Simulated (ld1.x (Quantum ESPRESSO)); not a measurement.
# How the scale of all radii shapes a PAW potential for Cu

One potential is built and tested. Then the scale of all radii is changed, to learn what it costs or gains.

Program: ld1.x (Quantum ESPRESSO) 7.5. Reference atom: LDA (PZ), fully relativistic, spherical and spin-unpolarised. All values are calculated.

1 further run of the same task is left out (it didn't finish).

### 1 Starting point

Typed settings, in words:

- element: copper (Cu, Z = 29)
- type: PAW
- frozen core: [Ne] 3s2
- valence charge: 17
- reference configuration: 3p6 3d10 4s0.5 4p0 (charge +0.5)
- partial waves: 4s (bound): rcut 1.78, rcutus 2.10 bohr; 4s channel at -0.2 Ry: rcut 1.78, rcutus 2.10 bohr; 3p (bound): rcut 1.16, rcutus 1.28 bohr; 4p (bound, empty): rcut 1.16, rcutus 1.28 bohr; 3d (bound): rcut 0.50, rcutus 0.72 bohr; 3d channel at 0.35 Ry: rcut 0.50, rcutus 0.72 bohr; 4f channel at 0.05 Ry: rcut 1.72, rcutus 1.82 bohr
- local potential: all-electron potential smoothed inside 1.28 bohr (lloc = -2)
- core correction: Bessel-smoothed model core, default radius (core density twice the valence density)
- augmentation charge: BESSEL, radius 0.38 bohr

The nodes and maxima of the atom's own shells, from an earlier all-electron run, set the scale for the radii.

All-electron outer shells of the reference configuration (LDA (PZ), scalar-relativistic, ld1.x):

```tsv
shell	level (eV)	outermost node (bohr)	outermost maximum (bohr)
2p	-920.47	–	0.16
3s	-118.28	0.29	0.61
3p	-76.18	0.26	0.62
3d	-9.46	–	0.60
4s	-8.40	0.89	2.19
4p	-3.55	0.97	2.99
```

### 2 The first potential

Cu.in

```
 &input
   title='Cu', zed=29., rel=2, dft='PZ', iswitch=3,
   config='[Ar] 3d10 4s0.5 4p0 4f-2', rel_dist='average',
   nld=7, rlderiv=2.30, eminld=-8.0, emaxld=5.0, deld=0.04
 /
 &inputp
   pseudotype=3, lpaw=.true., tm=.true., lloc=-2, rcloc=1.28,
   nlcc=.true., new_core_ps=.true.,
   which_augfun='BESSEL', rmatch_augfun=0.38,
   file_pseudopw='Cu.UPF', file_wfcaegen='ae.wfc', file_wfcncgen='nc.wfc', file_beta='beta', file_chi='chi', file_wfcusgen='us.wfc'
 /
7
4S  1  0   0.50   0.00  1.78  2.10  0.0
4S  1  0   0.00  -0.20  1.78  2.10  0.0
3P  2  1   6.00   0.00  1.16  1.28  0.0
4P  3  1   0.00   0.00  1.16  1.28  0.0
3D  3  2  10.00   0.00  0.50  0.72  0.0
3D  3  2   0.00   0.35  0.50  0.72  0.0
4F  4  3  -2.00   0.05  1.72  1.82  0.0
 &test
   configts(1)='3p6 3d10 4s0.5 4p0'
 /
```

Run with:

```bash
$ ld1.x < Cu.in > Cu.out
```

What the program wrote to Cu.out (without the banner and most projector matrices):

```text
     Program LD1 v.7.5

     !!!!!!!!!!!!!!!!!!! WARNING !!!!!!!!!!!!!!!!!!!!!!!
     Message from routine ld1_readin:
     US requires at least two energies per channel 4F
     !!!!!!!!!!!!!!!!!!!!!!!!!!!!!!!!!!!!!!!!!!!!!!!!!!!

     !!!!!!!!!!!!!!!!!!! WARNING !!!!!!!!!!!!!!!!!!!!!!!
     Message from routine ld1_readin:
     US requires at least two energies per channel 4F
     !!!!!!!!!!!!!!!!!!!!!!!!!!!!!!!!!!!!!!!!!!!!!!!!!!!
     --------------------------- All-electron run ----------------------------

     Cu
     dirac relativistic calculation

     atomic number is 29.00
     dft =PZ   lsd =0 sic =0 latt =0  beta=0.20 tr2=1.0E-14
     Exchange-correlation= PZ
                           (   1   1   0   0   0   0   0)
     mesh =1199 r(mesh) = 100.25372 a.u. xmin = -7.00 dx = 0.01250
     1 Ry =  13.60569312 eV, c = 137.03599908

     n l j   nl                  e(Ry)          e(Ha)          e(eV)
     Spin orbit split results
     1 0 0.5 1S 1( 2.00)      -649.3801      -324.6900     -8835.2657
     2 0 0.5 2S 1( 2.00)       -78.2072       -39.1036     -1064.0636
     2 1 0.5 2P 1( 2.00)       -68.6371       -34.3186      -933.8560
     2 1 1.5 2P 1( 4.00)       -67.1340       -33.5670      -913.4049
     3 0 0.5 3S 1( 2.00)        -8.6914        -4.3457      -118.2529
     3 1 0.5 3P 1( 2.00)        -5.7257        -2.8629       -77.9023
     3 1 1.5 3P 1( 4.00)        -5.5353        -2.7677       -75.3118
     3 2 1.5 3D 1( 4.00)        -0.7077        -0.3539        -9.6293
     3 2 2.5 3D 1( 6.00)        -0.6877        -0.3438        -9.3566
     4 0 0.5 4S 1( 0.50)        -0.6171        -0.3086        -8.3962
     4 1 0.5 4P 1( 0.00)        -0.2646        -0.1323        -3.6007
     4 1 1.5 4P 1( 0.00)        -0.2595        -0.1297        -3.5300
     Averaged results
     1 0     1S 1( 2.00)      -649.3801      -324.6900     -8835.2657
     2 0     2S 1( 2.00)       -78.2072       -39.1036     -1064.0636
     2 1     2P 1( 6.00)       -67.6351       -33.8175      -920.2220
     3 0     3S 1( 2.00)        -8.6914        -4.3457      -118.2529
     3 1     3P 1( 6.00)        -5.5988        -2.7994       -76.1753
     3 2     3D 1(10.00)        -0.6957        -0.3479        -9.4657
     4 0     4S 1( 0.50)        -0.6171        -0.3086        -8.3962
     4 1     4P 1( 0.00)        -0.2612        -0.1306        -3.5536

     final scf error:  5.9E-15 reached in  24 iterations

     Etot =   -3304.380542 Ry,   -1652.190271 Ha,  -44958.387613 eV

     Ekin =    3360.281803 Ry,    1680.140901 Ha,   45718.963015 eV
     Encl =   -7962.142591 Ry,   -3981.071296 Ha, -108330.468697 eV
     Eh   =    1427.215147 Ry,     713.607574 Ha,   19418.251316 eV
     Exc  =    -129.734901 Ry,     -64.867450 Ha,   -1765.133247 eV

     normalization and overlap integrals

     s(1S/1S) =  1.000000  <r> =   0.0522  <r2> =    0.0037  r(max) =   0.0341
     s(2S/2S) =  1.000000  <r> =   0.2354  <r2> =    0.0655  r(max) =   0.1960
     s(2P/2P) =  1.000000  <r> =   0.2043  <r2> =    0.0513  r(max) =   0.1565
     s(2P/2P) =  1.000000  <r> =   0.2077  <r2> =    0.0529  r(max) =   0.1585
     s(3S/3S) =  1.000000  <r> =   0.7135  <r2> =    0.5895  r(max) =   0.6112
     s(3P/3P) =  1.000000  <r> =   0.7433  <r2> =    0.6550  r(max) =   0.6112
     s(3P/3P) =  1.000000  <r> =   0.7544  <r2> =    0.6747  r(max) =   0.6189
     s(3D/3D) =  1.000000  <r> =   1.0240  <r2> =    1.4698  r(max) =   0.5961
     s(3D/3D) =  1.000000  <r> =   1.0352  <r2> =    1.5059  r(max) =   0.6036
     s(4S/4S) =  1.000000  <r> =   2.7064  <r2> =    8.5181  r(max) =   2.1874
     s(4P/4P) =  1.000000  <r> =   3.8001  <r2> =   17.1179  r(max) =   2.9898
     s(4P/4P) =  1.000000  <r> =   3.8507  <r2> =   17.5657  r(max) =   3.0274

     ------------------------ End of All-electron run ------------------------

     --------------------- Generating PAW atomic setup --------------------

      Generating local potential from pseudized AE potential:
      Matching radius rcloc =   1.2800
      Enforcing V''(0)=0 (lloc=-2)

      Local pseudo, rcloc= 1.294 Estimated cut-off energy=    19.17 Ry

      Computing core charge for nlcc:

       r > 0.33 : true rho core
      Core charge pseudized with two Bessel functions
      Integrated core pseudo-charge :   9.46

     Fully relativistic calculation: |psi|^2

     Wfc 4S LC norm =  0.99996423 SC norm =  0.00003261 missing  0.00000317
     Speed at rcutus      0.582 a.u.,  v/c =  0.004245,  (v/c)^2 =  0.00001802

     Wfc 3P LC norm =  0.99959188 SC norm =  0.00040811 missing  0.00000001
     Speed at rcutus      0.687 a.u.,  v/c =  0.005016,  (v/c)^2 = -0.00002517

     Wfc 3P LC norm =  0.99960139 SC norm =  0.00039859 missing  0.00000002
     Speed at rcutus      0.674 a.u.,  v/c =  0.004920,  (v/c)^2 = -0.00002420

     Wfc 4P LC norm =  0.99998246 SC norm =  0.00001705 missing  0.00000049
     Speed at rcutus      0.345 a.u.,  v/c =  0.002518,  (v/c)^2 =  0.00000634

     Wfc 4P LC norm =  0.99998289 SC norm =  0.00001251 missing  0.00000460
     Speed at rcutus      0.324 a.u.,  v/c =  0.002366,  (v/c)^2 =  0.00000560

     Wfc 3D LC norm =  0.99974980 SC norm =  0.00025018 missing  0.00000001
     Speed at rcutus      3.465 a.u.,  v/c =  0.025284,  (v/c)^2 =  0.00063930

     Wfc 3D LC norm =  0.99975309 SC norm =  0.00024561 missing  0.00000129
     Speed at rcutus      3.455 a.u.,  v/c =  0.025214,  (v/c)^2 =  0.00063572
      Wfc-us  4S rcutus= 2.081  Estimated cut-off energy=    10.11 Ry
      Wfc-us  4S rcutus= 2.081  Estimated cut-off energy=    10.73 Ry
      Wfc-us  3P rcutus= 1.294  Estimated cut-off energy=    50.62 Ry
      Wfc-us  3P rcutus= 1.294  Estimated cut-off energy=    50.49 Ry
      Wfc-us  4P rcutus= 1.294  Estimated cut-off energy=    95.35 Ry
      Wfc-us  4P rcutus= 1.294  Estimated cut-off energy=    94.91 Ry
      Wfc-us  3D rcutus= 0.728  Estimated cut-off energy=   211.57 Ry
      Wfc-us  3D rcutus= 0.728  Estimated cut-off energy=   211.49 Ry
      Wfc-us  3D rcutus= 0.728  Estimated cut-off energy=   214.57 Ry
      Wfc-us  3D rcutus= 0.728  Estimated cut-off energy=   214.41 Ry
      Wfc-us  4F rcutus= 1.836  Estimated cut-off energy=    41.02 Ry
      Wfc-us  4F rcutus= 1.836  Estimated cut-off energy=    41.02 Ry

     Required augmentation: BESSEL   radius:    0.380000
     Suggested rho cutoff for augmentation:1070.01 Ry

     Estimated PAW energy = -392.620741 Ryd

     The PAW screened D coefficients
     0.77844     0.74647     0.00000     0.00000     0.00000     0.00000
     0.00000     0.00000     0.00000     0.00000     0.00000     0.00000
     0.74647     0.71613     0.00000     0.00000     0.00000     0.00000
     0.00000     0.00000     0.00000     0.00000     0.00000     0.00000
     0.00000     0.00000    -6.26074     0.00000    -1.13708     0.00000
     0.00000     0.00000     0.00000     0.00000     0.00000     0.00000
     0.00000     0.00000     0.00000    -6.03984     0.00000    -1.08881
     0.00000     0.00000     0.00000     0.00000     0.00000     0.00000
     0.00000     0.00000    -1.13708     0.00000    -0.83809     0.00000
     0.00000     0.00000     0.00000     0.00000     0.00000     0.00000
     0.00000     0.00000     0.00000    -1.08881     0.00000    -0.73952
     0.00000     0.00000     0.00000     0.00000     0.00000     0.00000
     0.00000     0.00000     0.00000     0.00000     0.00000     0.00000
    -8.97490     0.00000    -7.11110     0.00000     0.00000     0.00000
     0.00000     0.00000     0.00000     0.00000     0.00000     0.00000
     0.00000    -8.84533     0.00000    -7.05784     0.00000     0.00000
     0.00000     0.00000     0.00000     0.00000     0.00000     0.00000
    -7.11110     0.00000    -5.64145     0.00000     0.00000     0.00000
     0.00000     0.00000     0.00000     0.00000     0.00000     0.00000
     0.00000    -7.05784     0.00000    -5.63837     0.00000     0.00000
     0.00000     0.00000     0.00000     0.00000     0.00000     0.00000
     0.00000     0.00000     0.00000     0.00000    -0.01387     0.00000
     0.00000     0.00000     0.00000     0.00000     0.00000     0.00000
     0.00000     0.00000     0.00000     0.00000     0.00000    -0.01379

     The PAW descreened D coefficients (US)
    -1.40756    -1.35872     0.00000     0.00000     0.00000     0.00000
     0.00000     0.00000     0.00000     0.00000     0.00000     0.00000
    -1.35872    -1.31135     0.00000     0.00000     0.00000     0.00000
     0.00000     0.00000     0.00000     0.00000     0.00000     0.00000
     0.00000     0.00000     1.78994     0.00000    -2.24070     0.00000
     0.00000     0.00000     0.00000     0.00000     0.00000     0.00000
     0.00000     0.00000     0.00000     1.60034     0.00000    -2.07787
     0.00000     0.00000     0.00000     0.00000     0.00000     0.00000
     0.00000     0.00000    -2.24070     0.00000    -1.79928     0.00000
     0.00000     0.00000     0.00000     0.00000     0.00000     0.00000
     0.00000     0.00000     0.00000    -2.07787     0.00000    -1.58891
     0.00000     0.00000     0.00000     0.00000     0.00000     0.00000
     0.00000     0.00000     0.00000     0.00000     0.00000     0.00000
    -7.31260     0.00000    -5.73876     0.00000     0.00000     0.00000
     0.00000     0.00000     0.00000     0.00000     0.00000     0.00000
     0.00000    -7.21991     0.00000    -5.70753     0.00000     0.00000
     0.00000     0.00000     0.00000     0.00000     0.00000     0.00000
    -5.73876     0.00000    -4.50681     0.00000     0.00000     0.00000
     0.00000     0.00000     0.00000     0.00000     0.00000     0.00000
     0.00000    -5.70753     0.00000    -4.51661     0.00000     0.00000
     0.00000     0.00000     0.00000     0.00000     0.00000     0.00000
     0.00000     0.00000     0.00000     0.00000    -0.08113     0.00000
     0.00000     0.00000     0.00000     0.00000     0.00000     0.00000
     0.00000     0.00000     0.00000     0.00000     0.00000    -0.09201

     ------------------- End of pseudopotential generation -------------------

     [... the all-electron block is printed once more ...]


     Computing logarithmic derivative in   2.31399
     Computing logarithmic derivative in   2.31399
     Computing the partial wave expansion
     R is outside the sphere for l=    0 j= 0.50
     R is outside the sphere for l=    0 j= 0.50
     R is outside the sphere for l=    1 j= 0.50
     R is outside the sphere for l=    1 j= 0.50
     R is outside the sphere for l=    1 j= 1.50
     R is outside the sphere for l=    1 j= 1.50
     R is outside the sphere for l=    2 j= 1.50
     R is outside the sphere for l=    2 j= 1.50
     R is outside the sphere for l=    2 j= 2.50
     R is outside the sphere for l=    2 j= 2.50
     R is outside the sphere for l=    3 j= 2.50
     R is outside the sphere for l=    3 j= 3.50

     ---------------------- Testing the pseudopotential ----------------------

     Cu
     dirac relativistic calculation

     atomic number is 29.00   valence charge is 17.00
     dft = SLA  PZ   NOGX NOGC   lsd =0 sic =0 latt =0  beta=0.20 tr2=1.0E-14
     mesh =1199 r(mesh) = 100.25372 xmin = -7.00 dx = 0.01250

     n l  j  nl             e AE (Ry)       e PS (Ry)    De AE-PS (Ry)
     2 1 0.5 3P   1( 2.00)       -5.72571       -5.72571        0.00000
     2 1 1.5 3P   1( 4.00)       -5.53531       -5.53532        0.00000
     3 2 1.5 3D   1( 4.00)       -0.70774       -0.70773       -0.00000
     3 2 2.5 3D   1( 6.00)       -0.68770       -0.68771        0.00002
     1 0 0.5 4S   1( 0.50)       -0.61711       -0.61711        0.00000
     3 1 0.5 4P   1( 0.00)       -0.26464       -0.26463       -0.00001
     3 1 1.5 4P   1( 0.00)       -0.25945       -0.25945       -0.00000

     eps = 2.0E-15  iter =  6

     Etot =   -3304.380542 Ry,   -1652.190271 Ha,  -44958.387613 eV
     Etotps =  -392.620751 Ry,    -196.310376 Ha,   -5341.877458 eV

     Ekin =     370.878589 Ry,     185.439295 Ha,    5046.060269 eV
     Encl =    -902.934598 Ry,    -451.467299 Ha,  -12285.051057 eV
     Ehrt =     269.170172 Ry,     134.585086 Ha,    3662.246757 eV
     Ecxc =    -129.734914 Ry,     -64.867457 Ha,   -1765.133427 eV
     (Ecc =     -46.328710 Ry,     -23.164355 Ha,    -630.334217 eV)

     ---------------------- End of pseudopotential test ----------------------
```

Wall time 2.5 s (1 thread, shared host). This counts the later configuration tests of the new file too.

(Part 1 of 3 ends here.)
